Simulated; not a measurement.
# TiCl2: magnetic order and moments, part 3 of 3

This session on TiCl2 sets out to test the held total moment.

DFT PBEsol, scalar-relativistic, plane waves, PAW.

### Step 8. Held total moment: 3 μB

Input file input.yaml:

```yaml
crystal:
  lattice:
    - [5.9407393171, 0.0, 0.0]
    - [0.0, 5.9407393171, 0.0]
    - [0.0, 0.0, 3.5155749915]
  atoms:
    - { symbol: Ti, position: [0.0, 0.0, 0.0] }
    - { symbol: Ti, position: [0.5, 0.5, 0.5] }
    - { symbol: Cl, position: [0.2939519417, 0.2939519417, 0.0] }
    - { symbol: Cl, position: [0.7060480583, 0.7060480583, 0.0] }
    - { symbol: Cl, position: [0.7939519417, 0.2060480583, 0.5] }
    - { symbol: Cl, position: [0.2060480583, 0.7939519417, 0.5] }
basis:
  ecutwfc: 420
kpoints:
  mp_grid: { grid: [6, 6, 10] }
hamiltonian:
  xc: pbesol
scf:
  occupations: { method: gaussian, width: 0.1 }
  lower_state_search: "off"
output:
  forces: true
  stress: true
  eigenvalues: true
magnetization:
  spin_polarized: true
  initial_magnetization: 3.0
  spin_locking: { lock_magnetization: hard }
```

Run with:

```sh
> dft run input.yaml --threads 1 --pin off --max-ram 2560MiB --backend cpu --events-out ev --progress --plain --runs-dir out
```

What it wrote:

```text
[... 40 lines left out ...]
SCF 1 converged in 11 iterations: F = -9199.184928 eV  dr2 = 6.23e-9
SCF converged after 11 iterations
Stability checked in part: among states of this total moment the steps that led to this state did not find it unstable. No probe was made; neither looks for a lower state of another moment (fixed_total_moment; see scf.lower_state_search)
Magnetization: 3.0000 μB (27.5000 up, 24.5000 down)
Absolute magnetization: 3.0848 μB (∫|ρ↑−ρ↓|, with the PAW one-centre terms)
Spin contamination: 0.0110 ħ² per cell (⟨S²⟩ above its minimum at these occupations)
Per-site moments (μB) at R_I (Å): [(1.0831595504338307, 1.0176760243609753), (1.0831595504338312, 1.0176760243609753), (0.005959882998045093, 1.0176760243609753), (0.0059598829980449675, 1.0176760243609753), (0.005959882998045023, 1.0176760243609753), (0.005959882998044959, 1.0176760243609753)]
Free energy (F): -9199.184928 eV
Harris-Foulkes:  -9199.184928 eV  (|F-HF|=7.95e-9)
Internal energy: -9199.155303 eV  (E = F + TS)
E sigma→0 (E₀):  -9199.170115 eV
Entropy (-TS):   -0.029625 eV (-4.938 meV/atom)
Fermi energy:    8.466611 (↑ 8.358437, ↓ 8.574785) eV
--- Per-component energies (eV) ---
  E_band       = -478.113791
  E_kinetic    = 1191.220516
  E_local      = -3319.647464  (includes V_loc(G=0)·N_el)
  E_nonlocal   = 141.188189
  E_hartree    = 1285.881635
  E_xc         = -616.518596
  E_vxc        = -727.741514  (∫ρ·V_xc dr)
  E_paw        = -4615.794782  (= ΣΔE_a)
  E_vpaw       = -334.900770  (= ΣTr[D̂ρ^β])
  E_aug_tail   = 0.000588  (compensation charges beyond the density's cutoff)
  E_ewald      = -3266.077885
  E_core_change = 0.592497  (= ΣΔE_core)
  E_smearing   = -0.029625  (= −TS)
  E_closure    = 0.000000  (closes the sum)
  Σ components = -9199.184928   (vs F -9199.184928, Δ=0.00e0)
--- Forces (eV/Å), atoms counted from 1 ---
  atom   1  Ti     0.00000000    -0.00000000     0.00000000
  atom   2  Ti     0.00000000     0.00000000     0.00000000
  atom   3  Cl    -0.01318254    -0.01318254     0.00000000
  atom   4  Cl     0.01318254     0.01318254     0.00000000
  atom   5  Cl    -0.01318254     0.01318254     0.00000000
  atom   6  Cl     0.01318254    -0.01318254     0.00000000
  max |Σ_I F_I| component: 1.39e-17 eV/Å
--- Stress (GPa, compression-positive) ---
       -0.637047       0.000000       0.000000
        0.000000      -0.637047       0.000000
        0.000000       0.000000      -3.120951
  P = ⅓ Tr σ = -1.4650 GPa (-14.650 kbar)
--- Band table (eV; the first three rows and the last of 120) ---
  k-point 0 ↑: bands = ["-49.4449", "-49.4443", "-25.9710", "-25.9710", "-25.8690", "-25.8690", "-25.7709", "-25.7688", "-9.7203", "-8.8284", "-8.8284", "-8.7644", "-0.0354", "1.3399", "1.6521", "2.0172", "2.0172", "2.8217", "2.8217", "3.1168", "4.1688", "4.1688", "4.2143", "4.6142", "7.2003", "7.3649", "7.8537", "8.0221", "8.0221", "9.1004", "9.3066", "10.2254", "10.2254", "10.7183"]
  k-point 1 ↑: bands = ["-49.4444", "-49.4439", "-25.9704", "-25.9704", "-25.8675", "-25.8675", "-25.7783", "-25.7763", "-9.6666", "-8.8213", "-8.8213", "-8.7487", "0.0511", "1.4190", "1.6797", "1.9709", "1.9709", "2.8060", "2.8060", "2.8527", "3.8798", "4.0773", "4.0773", "4.5678", "7.3973", "7.5158", "7.8259", "8.0288", "8.0288", "9.1876", "9.2574", "10.1229", "10.1229", "10.9687"]
  k-point 2 ↑: bands = ["-49.4433", "-49.4428", "-25.9688", "-25.9688", "-25.8637", "-25.8637", "-25.7975", "-25.7959", "-9.5162", "-8.8026", "-8.8026", "-8.7146", "0.2960", "1.6521", "1.7391", "1.8683", "1.8683", "2.2804", "2.7549", "2.7549", "3.1357", "3.8262", "3.8262", "4.4052", "7.7827", "7.8188", "7.8755", "8.0876", "8.0876", "9.1098", "9.3831", "10.0322", "10.0322", "10.7797"]
  k-point 59 ↓: bands = ["-48.3144", "-48.3144", "-24.9145", "-24.9145", "-24.6870", "-24.6870", "-24.6836", "-24.6836", "-8.7831", "-8.7831", "-8.7645", "-8.7645", "0.7978", "0.7978", "1.3285", "1.3285", "2.4752", "2.4752", "2.4909", "2.4909", "3.6967", "3.6967", "4.0074", "4.0074", "9.0950", "9.0950", "9.2935", "9.2935", "10.1157", "10.1157", "10.5427", "10.5427", "11.0258", "11.0258"]
```

Run time: 34 s. Hardware: 1 thread of Arm Neoverse V2, shared host; peak memory 0.6 GiB.

Read-out: -1533.1950 eV/atom at zero smearing, pressure -1.47 GPa, largest force 0.019 eV/Å and no gap on the mesh. Site moments in spheres: Ti +1.08 (×2) μB; cell moment 3.00 μB.

### Step 9. Held total moment set to 3.5 μB

input.yaml: that of step 8 with these lines changed.

```diff
@@ -27,3 +27,3 @@
   spin_polarized: true
-  initial_magnetization: 3.0
+  initial_magnetization: 3.5
   spin_locking: { lock_magnetization: hard }
```

Run with:

```sh
> dft run input.yaml --threads 1 --pin off --max-ram 2560MiB --backend cpu --events-out ev --progress --plain --runs-dir out
```

What it wrote:

```text
Warning: output.stress: scf.convergence.dr2_threshold = 1e-7 eV (the SCF's general default) is looser than the 6e-10 eV advised for a printed stress (1e-10 eV for each atom of the cell: 6). What an SCF threshold leaves in a stress goes as its square root, and in the free energy as the threshold itself, and one threshold admits the most on a small cell: of the crystals measured, under no hybrid functional and no lock of the moments, on runs that ended without the residual-converged pass, on stresses that held no estimate of that error, the worst erred by over 100 MPa in a component at 1e-7 eV an atom and by under 5 at 1e-10. Set scf.convergence.dr2_threshold to 6e-10 eV or tighter. The threshold is an SCF's pass mark: one that does not reach it within its budget of iterations ends unconverged, or closes short of it on a stop that the run arms, and scf.convergence.dr2_threshold's page says what that costs each kind of run
Warning: RAYON_NUM_THREADS=1 ignored (pool sized by the plan → 1); use --threads N
[... 7 set-up lines as earlier in the session ...]
Crystal: 6 atoms, lattice volume = 124.073 Å³
Basis set: ecut = 420 eV, 2411 PW (Γ), exchange–correlation on 80×80×48 points (8 copies of the dense FFT grid, shifted against one another)
Bands: 34, of which v1, the nominal top of the filled ones, is band 26 counted from 1 (25 counted from 0)
[... 2 set-up lines as earlier in the session ...]
Magnetic group: BNS 136.495 (UNI 1155), of the structure as read, at distance tolerance 5.0e-5 Å
k-points: 60 of 360
[... 8 set-up lines as earlier in the session ...]
Starting moments: Σ|m| = 3.5 μB on 6 of 6 sites
[... 2 set-up lines as earlier in the session ...]
SCF iter   1: F=—  HF=-9206.005106 eV  |F-HF|=—  |Δ(HF+E_count)|=         —  Δρ=1.11e-1 (↑1.11e-1 ↓5.37e-2)  dr2=5.72e1  dr2_m=1.08e0  M=3.500 μB ∫|m|=3.501 μB  β_m=0.30  ethr=3.10e-3  ⟨swp⟩=6.5  Hψ=17359  notcnv=0
preconditioner: auto → Kerker (q_TF=auto, 2.360 Å⁻¹)  [metal: Δε(μ)=0.003 eV  Ē_g=6.088 eV  σ=0.100 eV  W_gap=0.02  n_scr=30 (ndim 8)  ℏωp=20.0 eV  f_vac=0.004  D(μ)=6.79/eV (n_scr^D=66)]
spin=Collinear: Kerker preconditioning applied to the charge; magnetization (m = ρ↑ − ρ↓) channel mixes plain (no charge-response kernel on spin).
SCF iter   2: F=—  HF=-9199.316910 eV  |F-HF|=—  |Δ(HF+E_count)|=    6.69e0  Δρ=3.54e-2 (↑3.54e-2 ↓1.82e-2)  dr2=2.32e0  dr2_m=6.24e-1  M=3.500 μB ∫|m|=3.500 μB  β_m=0.33  ethr=3.10e-3  ⟨swp⟩=3.0  Hψ=9907  notcnv=0  defer=160
SCF iter   3: F=—  HF=-9199.258484 eV  |F-HF|=—  |Δ(HF+E_count)|=   5.84e-2  Δρ=2.20e-2 (↑2.20e-2 ↓1.42e-2)  dr2=9.94e-1  dr2_m=2.68e-1  M=3.500 μB ∫|m|=3.503 μB  β_m=0.59  ethr=3.10e-3  ⟨swp⟩=2.2  Hψ=5785  notcnv=0  defer=156
SCF iter   4: F=—  HF=-9199.236108 eV  |F-HF|=—  |Δ(HF+E_count)|=   2.24e-2  Δρ=4.54e-3 (↑4.54e-3 ↓3.16e-3)  dr2=9.89e-2  dr2_m=3.39e-3  M=3.500 μB ∫|m|=3.574 μB  β_m=0.80  ethr=1.91e-3  ⟨swp⟩=3.5  Hψ=7805  notcnv=0  defer=155
SCF iter   5: F=—  HF=-9199.227840 eV  |F-HF|=—  |Δ(HF+E_count)|=   8.27e-3  Δρ=1.21e-3 (↑1.21e-3 ↓1.06e-3)  dr2=1.55e-2  dr2_m=1.65e-4  M=3.500 μB ∫|m|=3.592 μB  β_m=0.89  ethr=1.90e-4  ⟨swp⟩=2.7  Hψ=7904  notcnv=0  defer=166
SCF iter   6: F=—  HF=-9199.231079 eV  |F-HF|=—  |Δ(HF+E_count)|=   3.24e-3  Δρ=6.94e-4 (↑6.94e-4 ↓6.86e-4)  dr2=3.86e-3  dr2_m=3.92e-5  M=3.500 μB ∫|m|=3.596 μB  β_m=0.95  ethr=2.98e-5  ⟨swp⟩=2.3  Hψ=5547  notcnv=0  defer=166
SCF iter   7: F=—  HF=-9199.232114 eV  |F-HF|=—  |Δ(HF+E_count)|=   1.04e-3  Δρ=4.29e-4 (↑2.43e-4 ↓4.29e-4)  dr2=7.86e-4  dr2_m=2.74e-5  M=3.500 μB ∫|m|=3.593 μB  β_m=0.97  ethr=7.43e-6  ⟨swp⟩=2.1  Hψ=5267  notcnv=0  defer=166
SCF iter   8: F=—  HF=-9199.232180 eV  |F-HF|=—  |Δ(HF+E_count)|=   6.60e-5  Δρ=1.27e-4 (↑7.83e-5 ↓1.27e-4)  dr2=7.67e-5  dr2_m=2.59e-6  M=3.500 μB ∫|m|=3.591 μB  β_m=0.99  ethr=1.51e-6  ⟨swp⟩=2.1  Hψ=5536  notcnv=0  defer=166
SCF iter   9: F=—  HF=-9199.232181 eV  |F-HF|=—  |Δ(HF+E_count)|=   8.63e-7  Δρ=2.11e-5 (↑2.11e-5 ↓1.87e-5)  dr2=2.59e-6  dr2_m=6.17e-8  M=3.500 μB ∫|m|=3.590 μB  β_m=0.99  ethr=1.47e-7  ⟨swp⟩=2.1  Hψ=5775  notcnv=0  defer=166
SCF iter  10: F=—  HF=-9199.232182 eV  |F-HF|=—  |Δ(HF+E_count)|=   4.59e-7  Δρ=7.45e-6 (↑7.45e-6 ↓4.27e-6)  dr2=2.00e-7  dr2_m=5.39e-9  M=3.500 μB ∫|m|=3.590 μB  β_m=1.00  ethr=4.99e-9  ⟨swp⟩=2.2  Hψ=6212  notcnv=0  defer=166
SCF iter  11: F=-9199.232182 eV  HF=-9199.232182 eV  |F-HF|=5.96e-9  |Δ(HF+E_count)|=   5.88e-8  Δρ=1.58e-6 (↑1.58e-6 ↓7.65e-7)  dr2=4.64e-9  dr2_m=5.00e-10  M=3.500 μB ∫|m|=3.590 μB  ethr=1.92e-10  ⟨swp⟩=8.6  Hψ=17553  notcnv=0
SCF 1 converged in 11 iterations: F = -9199.232182 eV  dr2 = 4.64e-9
SCF converged after 11 iterations
Stability checked in part: among states of this total moment the steps that led to this state did not find it unstable. No probe was made; neither looks for a lower state of another moment (fixed_total_moment; see scf.lower_state_search)
Magnetization: 3.5000 μB (27.7500 up, 24.2500 down)
Absolute magnetization: 3.5897 μB (∫|ρ↑−ρ↓|, with the PAW one-centre terms)
Spin contamination: 0.0133 ħ² per cell (⟨S²⟩ above its minimum at these occupations)
Per-site moments (μB) at R_I (Å): [(1.254180496976396, 1.0176760243609753), (1.2541804969763963, 1.0176760243609753), (0.009286690665512586, 1.0176760243609753), (0.009286690665512595, 1.0176760243609753), (0.00928669066551274, 1.0176760243609753), (0.00928669066551274, 1.0176760243609753)]
Free energy (F): -9199.232182 eV
Harris-Foulkes:  -9199.232182 eV  (|F-HF|=5.96e-9)
Internal energy: -9199.206014 eV  (E = F + TS)
E sigma→0 (E₀):  -9199.219098 eV
Entropy (-TS):   -0.026167 eV (-4.361 meV/atom)
Fermi energy:    8.465060 (↑ 8.384330, ↓ 8.545789) eV
--- Per-component energies (eV) ---
  E_band       = -476.927965
  E_kinetic    = 1191.894618
  E_local      = -3321.739679  (includes V_loc(G=0)·N_el)
  E_nonlocal   = 141.721475
  E_hartree    = 1287.328260
  E_xc         = -616.742673
  E_vxc        = -728.028344  (∫ρ·V_xc dr)
  E_paw        = -4616.183215  (= ΣΔE_a)
  E_vpaw       = -335.436317  (= ΣTr[D̂ρ^β])
  E_aug_tail   = 0.000588  (compensation charges beyond the density's cutoff)
  E_ewald      = -3266.077885
  E_core_change = 0.592497  (= ΣΔE_core)
  E_smearing   = -0.026167  (= −TS)
  E_closure    = 0.000000  (closes the sum)
  Σ components = -9199.232182   (vs F -9199.232182, Δ=0.00e0)
--- Forces (eV/Å), atoms counted from 1 ---
  atom   1  Ti     0.00000000    -0.00000000     0.00000000
  atom   2  Ti     0.00000000     0.00000000     0.00000000
  atom   3  Cl    -0.00392056    -0.00392056     0.00000000
  atom   4  Cl     0.00392056     0.00392056     0.00000000
  atom   5  Cl    -0.00392056     0.00392056     0.00000000
  atom   6  Cl     0.00392056    -0.00392056     0.00000000
  max |Σ_I F_I| component: 5.20e-18 eV/Å
--- Stress (GPa, compression-positive) ---
       -0.386595       0.000000       0.000000
        0.000000      -0.386595       0.000000
        0.000000       0.000000      -1.621677
  P = ⅓ Tr σ = -0.7983 GPa (-7.983 kbar)
--- Band table (eV; the first three rows and the last of 120) ---
  k-point 0 ↑: bands = ["-49.4590", "-49.4584", "-25.9391", "-25.9391", "-25.9249", "-25.9249", "-25.8040", "-25.8019", "-9.7217", "-8.8270", "-8.8270", "-8.7641", "-0.0514", "1.3396", "1.6396", "2.0163", "2.0163", "2.8128", "2.8128", "3.1106", "4.1724", "4.1724", "4.2087", "4.6204", "7.1049", "7.2642", "7.8333", "8.0186", "8.0186", "9.0861", "9.2906", "10.2197", "10.2197", "10.6908"]
  k-point 1 ↑: bands = ["-49.4585", "-49.4579", "-25.9379", "-25.9379", "-25.9241", "-25.9241", "-25.8114", "-25.8095", "-9.6679", "-8.8198", "-8.8198", "-8.7483", "0.0356", "1.4188", "1.6678", "1.9692", "1.9692", "2.7974", "2.7974", "2.8433", "3.8709", "4.0806", "4.0806", "4.5742", "7.3057", "7.4165", "7.8050", "8.0250", "8.0250", "9.1700", "9.2413", "10.1158", "10.1158", "10.9446"]
  k-point 2 ↑: bands = ["-49.4574", "-49.4569", "-25.9347", "-25.9347", "-25.9219", "-25.9219", "-25.8308", "-25.8291", "-9.5170", "-8.8010", "-8.8010", "-8.7138", "0.2817", "1.6523", "1.7285", "1.8644", "1.8644", "2.2661", "2.7467", "2.7467", "3.1220", "3.8287", "3.8287", "4.4118", "7.7354", "7.7611", "7.7763", "8.0841", "8.0841", "9.0932", "9.3551", "10.0240", "10.0240", "10.7680"]
  k-point 59 ↓: bands = ["-48.1526", "-48.1526", "-24.7489", "-24.7489", "-24.5316", "-24.5316", "-24.5312", "-24.5312", "-8.7733", "-8.7733", "-8.7565", "-8.7565", "0.8220", "0.8220", "1.3439", "1.3439", "2.4926", "2.4926", "2.5185", "2.5185", "3.7085", "3.7085", "4.0184", "4.0184", "9.2124", "9.2124", "9.4023", "9.4023", "10.3090", "10.3090", "10.6895", "10.6895", "11.1044", "11.1044"]
```

It took 30 s on 1 thread of Arm Neoverse V2, shared host; peak memory 0.6 GiB.

This run gives -1533.2032 eV/atom at zero smearing, pressure -0.80 GPa, largest force 0.006 eV/Å and no gap on the mesh. Site moments in spheres: Ti +1.25 (×2) μB; cell moment 3.50 μB.

### Step 10. Held total moment: 4 μB

input.yaml: that of step 9 with these lines changed.

```diff
@@ -27,3 +27,3 @@
   spin_polarized: true
-  initial_magnetization: 3.5
+  initial_magnetization: 4.0
   spin_locking: { lock_magnetization: hard }
```

Run with:

```sh
> dft run input.yaml --threads 1 --pin off --max-ram 2560MiB --backend cpu --events-out ev --progress --plain --runs-dir out
```

What it wrote:

```text
[... 41 lines left out ...]
SCF 1 converged in 11 iterations: F = -9199.257503 eV  dr2 = 2.08e-9
SCF converged after 11 iterations
Stability checked in part: among states of this total moment the steps that led to this state did not find it unstable. No probe was made; neither looks for a lower state of another moment (fixed_total_moment; see scf.lower_state_search)
an eigenvalue changed by more than its tolerance at an iteration that met the thresholds in force, so the SCF went on 1 time: the last check found none over its tolerance
Magnetization: 4.0000 μB (28.0000 up, 24.0000 down)
Absolute magnetization: 4.0971 μB (∫|ρ↑−ρ↓|, with the PAW one-centre terms)
Spin contamination: 0.0140 ħ² per cell (⟨S²⟩ above its minimum at these occupations)
Per-site moments (μB) at R_I (Å): [(1.4208280019704094, 1.0176760243609753), (1.4208280019704098, 1.0176760243609753), (0.013076246906702223, 1.0176760243609753), (0.01307624690670218, 1.0176760243609753), (0.01307624690670222, 1.0176760243609753), (0.013076246906702137, 1.0176760243609753)]
Free energy (F): -9199.257503 eV
Harris-Foulkes:  -9199.257503 eV  (|F-HF|=4.64e-9)
Internal energy: -9199.240084 eV  (E = F + TS)
E sigma→0 (E₀):  -9199.248794 eV
Entropy (-TS):   -0.017419 eV (-2.903 meV/atom)
Fermi energy:    8.381994 (↑ 8.430217, ↓ 6.501260) eV
--- Per-component energies (eV) ---
  E_band       = -475.405309
  E_kinetic    = 1192.796625
  E_local      = -3324.379336  (includes V_loc(G=0)·N_el)
  E_nonlocal   = 142.383525
  E_hartree    = 1289.139621
  E_xc         = -617.029336
  E_vxc        = -728.393995  (∫ρ·V_xc dr)
  E_paw        = -4616.666384  (= ΣΔE_a)
  E_vpaw       = -336.093702  (= ΣTr[D̂ρ^β])
  E_aug_tail   = 0.000588  (compensation charges beyond the density's cutoff)
  E_ewald      = -3266.077885
  E_core_change = 0.592497  (= ΣΔE_core)
  E_smearing   = -0.017419  (= −TS)
  E_closure    = -0.000000  (closes the sum)
  Σ components = -9199.257503   (vs F -9199.257503, Δ=0.00e0)
--- Forces (eV/Å), atoms counted from 1 ---
  atom   1  Ti     0.00000000    -0.00000000     0.00000000
  atom   2  Ti     0.00000000     0.00000000     0.00000000
  atom   3  Cl     0.00027619     0.00027619     0.00000000
  atom   4  Cl    -0.00027619    -0.00027619     0.00000000
  atom   5  Cl     0.00027619    -0.00027619     0.00000000
  atom   6  Cl    -0.00027619     0.00027619     0.00000000
  max |Σ_I F_I| component: 8.67e-18 eV/Å
--- Stress (GPa, compression-positive) ---
        0.053864       0.000000       0.000000
        0.000000       0.053864       0.000000
        0.000000       0.000000       0.156908
  P = ⅓ Tr σ = 0.0882 GPa (0.882 kbar)
--- Band table (eV; the first three rows and the last of 120) ---
  k-point 0 ↑: bands = ["-49.4536", "-49.4530", "-25.9535", "-25.9535", "-25.8844", "-25.8844", "-25.8329", "-25.8309", "-9.7218", "-8.8236", "-8.8236", "-8.7623", "-0.0682", "1.3413", "1.6247", "2.0161", "2.0161", "2.8072", "2.8072", "3.1058", "4.1774", "4.1774", "4.2048", "4.6290", "7.0173", "7.1871", "7.8264", "8.0221", "8.0221", "9.0895", "9.2910", "10.2260", "10.2260", "10.6648"]
  k-point 1 ↑: bands = ["-49.4532", "-49.4526", "-25.9519", "-25.9519", "-25.8839", "-25.8839", "-25.8404", "-25.8384", "-9.6678", "-8.8164", "-8.8164", "-8.7463", "0.0192", "1.4207", "1.6536", "1.9682", "1.9682", "2.7918", "2.7918", "2.8358", "3.8642", "4.0853", "4.0853", "4.5829", "7.2203", "7.3403", "7.7978", "8.0282", "8.0282", "9.1723", "9.2414", "10.1207", "10.1207", "10.9209"]
  k-point 2 ↑: bands = ["-49.4520", "-49.4515", "-25.9478", "-25.9478", "-25.8826", "-25.8826", "-25.8598", "-25.8582", "-9.5163", "-8.7974", "-8.7974", "-8.7114", "0.2665", "1.6545", "1.7161", "1.8616", "1.8616", "2.2543", "2.7410", "2.7410", "3.1110", "3.8328", "3.8328", "4.4206", "7.6544", "7.7002", "7.7532", "8.0870", "8.0870", "9.0926", "9.3524", "10.0282", "10.0282", "10.7558"]
  k-point 59 ↓: bands = ["-47.9759", "-47.9759", "-24.5675", "-24.5675", "-24.3684", "-24.3684", "-24.3600", "-24.3600", "-8.7609", "-8.7609", "-8.7460", "-8.7460", "0.8498", "0.8498", "1.3625", "1.3625", "2.5116", "2.5116", "2.5492", "2.5492", "3.7234", "3.7234", "4.0326", "4.0326", "9.3445", "9.3445", "9.5119", "9.5119", "10.5122", "10.5122", "10.8544", "10.8544", "11.1956", "11.1956"]
```

Run time: 38 s. Hardware: 1 thread of Arm Neoverse V2, shared host; peak memory 0.6 GiB.

Result: -1533.2081 eV/atom at zero smearing, pressure 0.09 GPa and no gap on the mesh. Site moments in spheres: Ti +1.42 (×2) μB; cell moment 4.00 μB.

### Step 11. Summary: the held total moment

The total moment of the cell is held at each value, at fixed atoms.

```csv
held moment (μB/cell),energy above the lowest (meV/atom),pressure (GPa)
0.00,56.0,-3.8
0.50,51.7,-3.5
1.00,45.9,-3.3
1.50,40.0,-3.0
2.00,32.4,-2.6
2.50,23.0,-2.0
3.00,13.1,-1.5
3.50,4.95,-0.8
4.00,0.00,0.1
```

### Step 12. Results

This closing draws on all 3 parts.

```
                    quantity         value
held moment of lowest energy  4.00 μB/cell
```

What this shows: The pressure climbs by 3.9 GPa from the first to the last point: a larger moment wants a larger cell.
